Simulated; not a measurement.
# UBLYP/STO-3G run of CH2F (SMILES [CH2]F)

Aim: the electronic atomisation energy of CH2F at UBLYP/STO-3G, from 4 runs. 

Program for the calculation: unnamed code.

47 further runs of the same task are left out: 47 set aside as unsound or not needed.

## Step 1: The structure to begin with

CH2F has 4 atoms, charge 0, and is taken as a doublet. SMILES: `[CH2]F`. The coordinates come from a PBE0-D4/def2-TZVP relaxation.

Bond lengths: C1–F2 1.331 Å, C1–H3 1.082 Å, C1–H4 1.082 Å. Angles: F2–C1–H3 115.1°, F2–C1–H4 115.1°, H3–C1–H4 124.6°.

## Step 2: The energy at UBLYP/STO-3G

Input file job.yaml:

```yaml
basis:
  gaussian:
    orbitals: STO-3G
crystal:
  periodic: [false, false, false]
  atoms:
    - {symbol: C, position_ang: [-0.030100, -0.057600, -0.131100]}
    - {symbol: F, position_ang: [0.950000, 0.694000, 0.364600]}
    - {symbol: H, position_ang: [-0.946900, 0.472300, -0.352500]}
    - {symbol: H, position_ang: [0.027000, -1.108700, 0.119000]}
magnetization:
  spin_polarized: true
  initial_magnetization: 1
hamiltonian:
  xc: {name: BLYP}
accuracy: high
```

On the command line:

```sh
$ dft run job.yaml --threads 1 --pin off --max-ram 2610MiB --events-out events.jsonl --progress --plain --runs-dir runs
```

Standard output:

```text
Warning: RAYON_NUM_THREADS=1 ignored (pool sized by the plan → 1); use --threads N
Functional definition: BLYP
  name "BLYP"
  parameter beta = 0.0042
  parameter a = 0.04918
  parameter b = 0.132
  parameter c = 0.2533
  parameter d = 0.349
  exchange = b88_x(beta = beta)
  correlation = lyp_c(a = a, b = b, c = c, d = d)
186 factors; integrals over basis functions are off by at most 1.3e-8 eV
mean field evaluation 1: about -3729.7161 eV, gradient 7.7e0 eV
mean field evaluation 2: about -3729.3656 eV, gradient 1.1e1 eV
mean field evaluation 4: about -3730.1362 eV, gradient 2.0e-1 eV
mean field evaluation 8: about -3730.0916 eV, gradient 1.0e-3 eV
mean field evaluation 16: about -3730.0916 eV, gradient 2.3e-8 eV
mean field -3730.09161658 eV, -137.0783385624 hartree, gradient 2.3e-8 eV, S^2 0.751456; 0 other end points of the search recorded, 0 dependent functions left out
reference -3730.09164366 eV, -137.0783395575 hartree; 9, 8 occupied and 3, 4 virtual orbitals, 186 factors
Total energy: -3730.09164366 eV, -137.0783395575 hartree
```

Run time: 0.7 s. Hardware: 1 thread of Arm Neoverse V2, shared host; peak memory 0.1 GiB.

## Step 3: The C atom

Input file molecule.yaml:

```yaml
crystal:
  periodic: [false, false, false]
  atoms:
    - {symbol: C, position_ang: [0.000000, 0.000000, 0.000000]}
basis:
  gaussian:
    orbitals: STO-3G
magnetization:
  spin_polarized: true
  initial_magnetization: 2
hamiltonian:
  xc: {name: BLYP}
accuracy: high
```

Run the same way, it converges to -37.33296 Eh (log not shown).

## Step 4: The F atom at the same level

Input file molecule.yaml:

```yaml
crystal:
  periodic: [false, false, false]
  atoms:
    - {symbol: F, position_ang: [0.000000, 0.000000, 0.000000]}
basis:
  gaussian:
    orbitals: STO-3G
magnetization:
  spin_polarized: true
  initial_magnetization: 1
accuracy: high
hamiltonian:
  xc: {name: BLYP}
```

Run the same way, it converges to -98.23564 Eh (log not shown).

## Step 5: The H atom, same level

Input file input.yaml:

```yaml
crystal:
  periodic: [false, false, false]
  atoms:
    - {symbol: H, position_ang: [0.000000, 0.000000, 0.000000]}
basis:
  gaussian:
    orbitals: STO-3G
magnetization:
  spin_polarized: true
  initial_magnetization: 1
hamiltonian:
  xc: {name: BLYP}
accuracy: high
```

On the command line:

```sh
$ dft run input.yaml --threads 1 --pin off --max-ram 2610MiB --events-out events.jsonl --progress --plain --runs-dir runs
```

Standard output:

```text
Warning: RAYON_NUM_THREADS=1 ignored (pool sized by the plan → 1); use --threads N
[... 9 set-up lines as earlier in the session ...]
1 factors; integrals over basis functions are off by at most 4.6e-10 eV
mean field evaluation 1: about -12.5918 eV, gradient 0.0e0 eV
mean field evaluation 2: about -12.5918 eV, gradient 0.0e0 eV
mean field -12.59181263 eV, -0.4627405790 hartree, gradient 0.0e0 eV, S^2 0.750000; 0 other end points of the search recorded, 0 dependent functions left out
reference -12.59183075 eV, -0.4627412451 hartree; 1, 0 occupied and 0, 1 virtual orbitals, 1 factors
Total energy: -12.59183075 eV, -0.4627412451 hartree
```

It took 0.06 s on 1 thread of Arm Neoverse V2, shared host.

## Step 6: Results

At UBLYP/STO-3G:

```
                     quantity          value
       molecule: total energy  -137.07834 Eh
               molecule: ⟨S²⟩          0.751
         C atom: total energy   -37.33296 Eh
                 C atom: ⟨S²⟩          2.000
         F atom: total energy   -98.23564 Eh
                 F atom: ⟨S²⟩          0.750
         H atom: total energy    -0.46274 Eh
                 H atom: ⟨S²⟩          0.750
electronic atomisation energy      15.898 eV
```

What this shows: Taking the molecule apart into free atoms costs 15.90 eV (367 kcal/mol), before zero-point energy and without spin-orbit coupling. In a minimal basis such a difference can be off by several eV, whatever the method.
